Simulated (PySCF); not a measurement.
# C4H9InO: NMR shieldings

Aim: compute the NMR shieldings of C4H9InO (`[CH3][In]([CH3])([CH3])<-[C-]#[O+]`).

Programs: PySCF 2.14.0, with routines of our own; each step states its level. All values are computed. Atoms count from 0.

## (1) The system as given

15 atoms, charge 0, multiplicity 1; geometry from: GFN2-xTB.

## (2) Geometry optimisation at PBE0-D3(BJ)/def2-SVP

Job settings and geometry (Å):

```
{"job": {"xc": "PBE0", "basis": "def2-SVP", "d3": "d3bj", "grid": 1, "maxiter": 30, "shake": 0.03, "kind": "geom"}, "charge": 0, "multiplicity": 1}
In     0.215660    -0.067280    -0.212920
C     -0.306740    -0.037750     2.135890
O     -1.345930    -0.050540     2.638170
C      2.397980     0.013250    -0.826590
H      2.383270    -0.012310    -1.934020
H      2.779320    -0.870080    -0.435860
H      2.832130     0.882710    -0.424080
C     -0.927520     1.961730    -0.116570
H     -1.030790     2.418380    -1.031050
H     -0.475280     2.633280     0.597360
H     -2.015760     1.774390     0.284760
C     -0.946550    -1.931210    -0.142750
H     -2.063290    -1.762090     0.178920
H     -0.498580    -2.641220     0.498270
H     -1.030690    -2.387350    -1.165530
```

Launch:

```
$ OMP_NUM_THREADS=1 python heavy_run.py task.json out
```

The driver reads the jobs from task.json and runs them one after another.

The program printed:

```text
step   0  E = -422.68221419  max force = 0.060730
step   1  E = -422.70875001  max force = 0.012846
step   2  E = -422.71151889  max force = 0.005869
step   3  E = -422.71271232  max force = 0.004660
step   4  E = -422.71321456  max force = 0.004951
step   5  E = -422.71367538  max force = 0.003037
step   6  E = -422.71392207  max force = 0.001531
step   7  E = -422.71421904  max force = 0.002642
step   8  E = -422.71439279  max force = 0.005523
step   9  E = -422.71456488  max force = 0.003500
step  10  E = -422.71478570  max force = 0.001037
step  11  E = -422.71487060  max force = 0.001244
step  12  E = -422.71499729  max force = 0.000811
step  13  E = -422.71503064  max force = 0.000731
step  14  E = -422.71506760  max force = 0.000593
step  15  E = -422.71510659  max force = 0.000409
step  16  E = -422.71511154  max force = 0.000252
optimisation converged
```

Run time: 4.1 min. Hardware: 1 thread of AMD EPYC 7R43, shared host; peak memory 0.6 GiB.

The steps of the relaxation:

| step | energy from step 0 (eV) | largest force component (eV/Å) |
| --- | --- | --- |
| 0 | 0.0000 | 3.1229 |
| 1 | -0.7221 | 0.6606 |
| 2 | -0.7974 | 0.3018 |
| 3 | -0.8299 | 0.2396 |
| 4 | -0.8436 | 0.2546 |
| 5 | -0.8561 | 0.1562 |
| 6 | -0.8628 | 0.0787 |
| 7 | -0.8709 | 0.1359 |
| 8 | -0.8756 | 0.2840 |
| 9 | -0.8803 | 0.1800 |
| 10 | -0.8863 | 0.0533 |
| 11 | -0.8886 | 0.0640 |
| 12 | -0.8921 | 0.0417 |
| 13 | -0.8930 | 0.0376 |
| 14 | -0.8940 | 0.0305 |
| 15 | -0.8950 | 0.0210 |
| 16 | -0.8952 | 0.0130 |

Distances of close pairs at the start and the end, largest changes first:

| bond | before (Å) | after (Å) | change (Å) |
| --- | --- | --- | --- |
| In0–C1 | 2.406 | 2.701 | +0.295 |
| In0–C7 | 2.331 | 2.180 | -0.151 |
| In0–C3 | 2.268 | 2.180 | -0.088 |
| C7–H10 | 1.175 | 1.100 | -0.075 |
| C7–H8 | 1.027 | 1.102 | +0.074 |
| C11–H12 | 1.174 | 1.100 | -0.074 |
| C3–H5 | 1.038 | 1.100 | +0.062 |
| C3–H6 | 1.052 | 1.100 | +0.048 |

The end geometry stands in the next job.

| at the end point | value |
| --- | --- |
| point group (found at 0.08 Å tolerance) | Cs |
| rotational constants (GHz, main isotopes) | 2.149, 1.254, 1.253 |
| dipole moment (D) | 1.30 |

## (3) NMR shieldings: PBE0/pcSseg-1 In:us-x2c-TZVPall-2c, spin–orbit

Job settings and geometry (Å):

```
{"job": {"kind": "hnmr", "xc": "PBE0", "basis": {"default": "pcSseg-1", "In": "us-x2c-TZVPall-2c"}, "rel": "so"}, "charge": 0, "multiplicity": 1}
In    -0.018253    -0.002837    -0.325681
C      0.091964    -0.034354     2.373349
O      0.132956    -0.047165     3.497676
C      2.153769    -0.022639    -0.511041
H      2.431254    -0.006838    -1.576999
H      2.589278    -0.929275    -0.065075
H      2.604046     0.861303    -0.035058
C     -1.085536     1.897162    -0.363710
H     -1.173845     2.245837    -1.405131
H     -0.547564     2.673101     0.201515
H     -2.102195     1.798259     0.044817
C     -1.129511    -1.874796    -0.423475
H     -2.143880    -1.763628    -0.012404
H     -0.610975    -2.679248     0.119718
H     -1.224277    -2.190974    -1.474500
```

Method: PBE0/pcSseg-1 In:us-x2c-TZVPall-2c GIAO NMR shielding, X2C with spin-orbit coupling, screened-nuclear two-electron part, Gaussian nuclei, gas phase.

The program printed:

```text
spin-free SCF
coarse grid: 56240 points
cycle   1  E = -6113.3227571015  dE = -1.053e-01  |g| = 8.253e-01  |ddm| = 2.378e+02
cycle   2  E = -6112.9871715754  dE =  3.356e-01  |g| = 1.561e+00  |ddm| = 1.423e+00
cycle   3  E = -6113.4555130292  dE = -4.683e-01  |g| = 2.882e-01  |ddm| = 8.484e-01
cycle   4  E = -6113.4725636714  dE = -1.705e-02  |g| = 5.173e-02  |ddm| = 2.028e-01
cycle   5  E = -6113.4730292179  dE = -4.655e-04  |g| = 1.250e-02  |ddm| = 3.574e-02
cycle   6  E = -6113.4730486161  dE = -1.940e-05  |g| = 2.610e-03  |ddm| = 1.069e-02
cycle   7  E = -6113.4730495417  dE = -9.256e-07  |g| = 3.925e-04  |ddm| = 1.714e-03
final grid: 118432 points
cycle   8  E = -6113.4717600871  dE = -5.249e-07  |g| = 1.237e-03  |ddm| = 1.251e-03
cycle   9  E = -6113.4717600449  dE =  4.229e-08  |g| = 6.455e-04  |ddm| = 6.130e-04
cycle  10  E = -6113.4717600230  dE =  2.184e-08  |g| = 7.328e-04  |ddm| = 6.326e-04
cycle  11  E = -6113.4717601156  dE = -9.263e-08  |g| = 1.417e-04  |ddm| = 3.418e-04
cycle  12  E = -6113.4717601196  dE = -3.910e-09  |g| = 1.263e-05  |ddm| = 1.018e-04
converged SCF energy = -6113.4717601196
two-component SCF
cycle   1  E = -6112.9006076339  dE = -6.113e+03  |FDS-SDF| = 4.098e+01
cycle   2  E = -6114.1952202055  dE = -1.295e+00  |FDS-SDF| = 3.002e-01
cycle   3  E = -6114.1956098510  dE = -3.896e-04  |FDS-SDF| = 7.865e-03
cycle   4  E = -6114.1956146053  dE = -4.754e-06  |FDS-SDF| = 3.694e-03
cycle   5  E = -6114.1956153247  dE = -7.193e-07  |FDS-SDF| = 1.183e-03
cycle   6  E = -6114.1956155053  dE = -1.806e-07  |FDS-SDF| = 2.960e-04
cycle   7  E = -6114.1956155251  dE = -1.985e-08  |FDS-SDF| = 1.875e-04
cycle   8  E = -6114.1956155323  dE = -7.156e-09  |FDS-SDF| = 4.312e-05
converged, E = -6114.1956155323

Field gradients (au) and densities at the nuclei (bohr^-3)
atom        Vxx        Vyy        Vzz        centre      nuclear mean
  0 In    -3.1493    -3.1584     6.3077     159542.947     158539.475
  1 C      0.4807     0.4809    -0.9617        115.678        115.678
  2 O      0.3424     0.3437    -0.6861        282.988        282.987
  3 C      0.0186     0.0350    -0.0536        114.436        114.435
  4 H     -0.1448    -0.1577     0.3026          0.373          0.373
  5 H     -0.1444    -0.1598     0.3042          0.375          0.375
  6 H     -0.1444    -0.1597     0.3041          0.375          0.375
  7 C      0.0183     0.0356    -0.0539        114.436        114.436
  8 H     -0.1447    -0.1576     0.3022          0.373          0.373
  9 H     -0.1445    -0.1596     0.3041          0.375          0.375
 10 H     -0.1443    -0.1599     0.3042          0.375          0.375
 11 C      0.0181     0.0353    -0.0534        114.436        114.435
 12 H     -0.1443    -0.1598     0.3041          0.375          0.375
 13 H     -0.1445    -0.1595     0.3040          0.375          0.375
 14 H     -0.1448    -0.1577     0.3025          0.373          0.373
without picture change
  0 In                           6.9032                    321439.280

Core orbital energies (eV)
atom   shell        mean    spread
  0 In 1s       -27795.134   0.000
  0 In 2s        -4183.870   0.000
  0 In 3s         -803.228   0.000
  0 In 4s         -125.105   0.000
  0 In 2p1/2     -3898.543   0.000
  0 In 2p3/2     -3688.085   0.043
  0 In 3p1/2      -687.879   0.000
  0 In 3p3/2      -649.442   0.132
  0 In 4p1/2       -86.943   0.000
  0 In 4p3/2       -80.197   0.212
  0 In 3d3/2      -445.885   0.129
  0 In 3d5/2      -438.162   0.167
  0 In 4d3/2       -20.909   0.155
  0 In 4d5/2       -20.040   0.173

Shielding tensors (ppm)
atom      isotropic    diamagn.    paramagn.     s11        s22        s33       span
  0 In     3307.72     4625.01    -1317.29    3219.99    3345.39    3357.77     137.79
  1 C        -6.09      260.09     -266.18    -146.92    -146.56     275.20     422.12
  2 O       -85.26      403.01     -488.27    -325.23    -324.33     393.77     719.00
  3 C       190.59      249.37      -58.78     175.75     193.05     202.98      27.23
  4 H        31.59       29.10        2.49      26.11      28.09      40.59      14.48
  5 H        31.25       29.69        1.56      25.26      28.71      39.77      14.51
  6 H        31.25       29.72        1.53      25.25      28.74      39.76      14.51
  7 C       190.20      249.41      -59.20     175.46     192.94     202.20      26.75
  8 H        31.56       29.07        2.49      26.06      28.11      40.51      14.45
  9 H        31.26       29.73        1.54      25.31      28.70      39.78      14.47
 10 H        31.23       29.65        1.58      25.18      28.74      39.77      14.59
 11 C       190.25      249.41      -59.16     175.38     193.00     202.37      26.99
 12 H        31.23       29.65        1.58      25.16      28.75      39.78      14.62
 13 H        31.26       29.70        1.56      25.30      28.70      39.79      14.49
 14 H        31.56       29.06        2.50      26.05      28.10      40.52      14.47
```

Wall time 3.4 min (1 thread of AMD EPYC 7R43, shared host); peak memory 1.5 GiB.

From this job:

| quantity | value |
| --- | --- |
| energy from spin-orbit coupling | -0.7239 Eh |

Orbitals, density, ELF and potential are computed afterwards from the orbital file.

Frontier orbitals at PBE0/us-x2c-TZVPall-2c+pcSseg-1, with the share of their density that lies nearest to each atom:

| orbital | energy (eV) | lies on |
| --- | --- | --- |
| HOMO | -6.82 | C3 31 %; C7 22 %; In0 16 % |
| LUMO | -1.55 | C1 65 %; O2 27 % |

ELF in a plane through or near 7 of the atoms.

Values, 10 rows by 14 columns:
```
0.00 0.00 0.00 0.00 0.00 0.00 0.00 0.00 0.00 0.00 0.00 0.00 0.00 0.00
0.00 0.00 0.00 0.00 0.00 0.03 0.06 0.13 0.08 0.00 0.00 0.00 0.00 0.00
0.00 0.00 0.00 0.00 0.83 0.92 0.45 0.98 0.99 0.13 0.00 0.00 0.00 0.00
0.00 0.00 0.00 0.01 0.92 0.97 0.50 0.78 0.49 0.01 0.00 0.00 0.00 0.00
0.00 0.00 0.00 0.00 0.01 0.20 0.22 0.28 0.22 0.14 0.76 0.82 0.02 0.00
0.00 0.00 0.12 0.82 0.46 0.45 0.42 0.66 0.21 0.74 0.99 0.96 0.13 0.00
0.00 0.00 0.40 0.97 0.90 0.40 0.68 0.22 0.36 0.94 0.90 0.24 0.03 0.00
0.00 0.00 0.01 0.10 0.81 1.00 0.95 0.01 0.03 0.97 0.96 0.20 0.00 0.00
0.00 0.00 0.00 0.00 0.21 0.74 0.36 0.00 0.00 0.00 0.00 0.00 0.00 0.00
0.00 0.00 0.00 0.00 0.00 0.00 0.00 0.00 0.00 0.00 0.00 0.00 0.00 0.00
```
The map spans 10.7 Å across and 10.6 Å up, centred on the molecule. Atoms in the plane (x, y in Å): In0 (0.0, 0.0), H5 (0.4, 2.7), H6 (-1.4, 2.4), H9 (-2.5, -1.1), H10 (-1.4, -2.4), H12 (2.1, -1.8), H13 (2.7, -0.1).

On the surface of density 0.002 e/bohr³ the electrostatic potential runs from -0.57 to 1.46 V.

## (4) NMR shieldings: PBE0/pcSseg-1 In:us-x2c-TZVPall-2c, spin-free

The job, as its differences from that of step 3:

```diff
@@ -1,2 +1,2 @@
-{"job": {"kind": "hnmr", "xc": "PBE0", "basis": {"default": "pcSseg-1", "In": "us-x2c-TZVPall-2c"}, "rel": "so"}, "charge": 0, "multiplicity": 1}
+{"job": {"kind": "hnmr", "xc": "PBE0", "basis": {"default": "pcSseg-1", "In": "us-x2c-TZVPall-2c"}, "rel": "sf"}, "charge": 0, "multiplicity": 1}
 In    -0.018253    -0.002837    -0.325681
```

With the program's defaults for keys left out, this is: PBE0/pcSseg-1 In:us-x2c-TZVPall-2c GIAO NMR shielding, spin-free X2C, Gaussian nuclei, gas phase.

The program printed:

```text
spin-free SCF
coarse grid: 56240 points
cycle   1  E = -6113.3227571015  dE = -1.053e-01  |g| = 8.253e-01  |ddm| = 2.378e+02
cycle   2  E = -6112.9871715754  dE =  3.356e-01  |g| = 1.561e+00  |ddm| = 1.423e+00
cycle   3  E = -6113.4555130292  dE = -4.683e-01  |g| = 2.882e-01  |ddm| = 8.484e-01
cycle   4  E = -6113.4725636714  dE = -1.705e-02  |g| = 5.173e-02  |ddm| = 2.028e-01
cycle   5  E = -6113.4730292179  dE = -4.655e-04  |g| = 1.250e-02  |ddm| = 3.574e-02
cycle   6  E = -6113.4730486161  dE = -1.940e-05  |g| = 2.610e-03  |ddm| = 1.069e-02
cycle   7  E = -6113.4730495417  dE = -9.256e-07  |g| = 3.925e-04  |ddm| = 1.714e-03
final grid: 118432 points
cycle   8  E = -6113.4717600871  dE = -5.249e-07  |g| = 1.237e-03  |ddm| = 1.251e-03
cycle   9  E = -6113.4717600449  dE =  4.229e-08  |g| = 6.455e-04  |ddm| = 6.130e-04
cycle  10  E = -6113.4717600230  dE =  2.184e-08  |g| = 7.328e-04  |ddm| = 6.326e-04
cycle  11  E = -6113.4717601156  dE = -9.263e-08  |g| = 1.417e-04  |ddm| = 3.418e-04
cycle  12  E = -6113.4717601196  dE = -3.910e-09  |g| = 1.263e-05  |ddm| = 1.018e-04
converged SCF energy = -6113.4717601196
check of the scalar solution
cycle   1  E = -6113.4717601195  dE = -6.113e+03  |FDS-SDF| = 3.999e+00
cycle   2  E = -6113.4726202059  dE = -8.601e-04  |FDS-SDF| = 2.383e-03
cycle   3  E = -6113.4726202064  dE = -5.830e-10  |FDS-SDF| = 9.050e-05
cycle   4  E = -6113.4726202064  dE =  1.000e-11  |FDS-SDF| = 7.368e-05
converged, E = -6113.4726202064

Field gradients (au) and densities at the nuclei (bohr^-3)
atom        Vxx        Vyy        Vzz        centre      nuclear mean
  0 In    -3.1449    -3.1539     6.2988     159458.405     158454.934
  1 C      0.4807     0.4809    -0.9616        115.677        115.677
  2 O      0.3424     0.3436    -0.6860        282.988        282.987
  3 C      0.0189     0.0353    -0.0543        114.436        114.435
  4 H     -0.1448    -0.1578     0.3026          0.373          0.373
  5 H     -0.1444    -0.1598     0.3042          0.375          0.375
  6 H     -0.1444    -0.1597     0.3041          0.375          0.375
  7 C      0.0186     0.0359    -0.0545        114.436        114.436
  8 H     -0.1447    -0.1576     0.3022          0.373          0.373
  9 H     -0.1445    -0.1596     0.3041          0.375          0.375
 10 H     -0.1443    -0.1599     0.3042          0.375          0.375
 11 C      0.0184     0.0356    -0.0540        114.436        114.435
 12 H     -0.1443    -0.1599     0.3042          0.375          0.375
 13 H     -0.1445    -0.1595     0.3040          0.375          0.375
 14 H     -0.1448    -0.1577     0.3025          0.373          0.373
without picture change
  0 In                           6.9063                    321449.671

Core orbital energies (eV)
atom   shell        mean    spread
  0 In 1s       -27796.491   0.000
  0 In 2s        -4184.134   0.000
  0 In 3s         -803.287   0.000
  0 In 4s         -125.114   0.000
  0 In 2p        -3755.837   0.064
  0 In 3p         -661.837   0.198
  0 In 4p          -82.366   0.321
  0 In 3d         -441.271   0.185
  0 In 4d          -20.388   0.283

Shielding tensors (ppm)
atom      isotropic    diamagn.    paramagn.     s11        s22        s33       span
  0 In     2514.59     5001.39    -2486.80    2501.85    2514.53    2527.39      25.54
  1 C       -10.52      259.93     -270.45    -153.77    -153.38     275.59     429.35
  2 O       -86.94      402.29     -489.23    -327.37    -326.48     393.04     720.41
  3 C       194.67      248.87      -54.20     189.76     193.22     201.04      11.28
  4 H        31.59       29.10        2.49      26.20      28.05      40.53      14.33
  5 H        31.35       29.68        1.67      25.59      28.66      39.80      14.21
  6 H        31.35       29.71        1.64      25.58      28.68      39.78      14.20
  7 C       194.32      248.90      -54.59     189.51     193.17     200.27      10.76
  8 H        31.56       29.07        2.49      26.16      28.07      40.45      14.29
  9 H        31.37       29.72        1.65      25.65      28.65      39.79      14.14
 10 H        31.33       29.64        1.68      25.50      28.67      39.80      14.30
 11 C       194.37      248.91      -54.53     189.45     193.22     200.45      11.00
 12 H        31.33       29.64        1.69      25.48      28.68      39.81      14.33
 13 H        31.36       29.69        1.67      25.64      28.65      39.80      14.16
 14 H        31.56       29.06        2.50      26.16      28.07      40.46      14.30
```

Run time: 75 s. Hardware: 1 thread of AMD EPYC 7R43, shared host; peak memory 1.3 GiB.

## (5) Shieldings side by side

| run | In0 | C1 | C11 | C7 | C3 | O2 | H9 | time |
| --- | --- | --- | --- | --- | --- | --- | --- | --- |
| step 3, PBE0/pcSseg-1 In:us-x2c-TZVPall-2c, spin–orbit | 3307.7 | -6.1 | 190.3 | 190.2 | 190.6 | -85.3 | 31.3 | 3.4 min |
| step 4, PBE0/pcSseg-1 In:us-x2c-TZVPall-2c, spin-free | 2514.6 | -10.5 | 194.4 | 194.3 | 194.7 | -86.9 | 31.4 | 75 s |

## (6) Summary of results

| quantity | value |
| --- | --- |
| point group | Cs |
| rotational constants (main isotopes) | 2.15, 1.25, 1.25 GHz |
| energy from spin-orbit coupling (step 3, PBE0/pcSseg-1 In:us-x2c-TZVPall-2c, spin–orbit) | -0.7239 Eh |
| shieldings (step 3, PBE0/pcSseg-1 In:us-x2c-TZVPall-2c, spin–orbit) | In0 3307.7, C1 -6.1, O2 -85.3, C3 190.6, C7 190.2, C11 190.3 ppm |
| surface potential, least and greatest | -0.57 V and 1.46 V |
| shieldings (step 4, PBE0/pcSseg-1 In:us-x2c-TZVPall-2c, spin-free) | In0 2514.6, C1 -10.5, O2 -86.9, C3 194.7, C7 194.3, C11 194.4 ppm |

In words: The start was shaken at random, so part of the energy gained undoes that. Relaxing lowered the energy by 0.895 eV in 16 steps; the close pair that moved most is In0–C1, from 2.406 to 2.701 Å. A contracted two-component basis is stiff near heavy nuclei, so the absolute shieldings of the heavy atoms from it are rough. In step 3, O2 has the widest tensor, 719 ppm. At PBE0/us-x2c-TZVPall-2c+pcSseg-1, counted by nearest atom on the grid, the HOMO lies on C3 31 %; C7 22 %, the LUMO on C1 65 %; O2 27 %. In0 moves most between the runs, by 793 ppm; the labels say what changes from run to run.
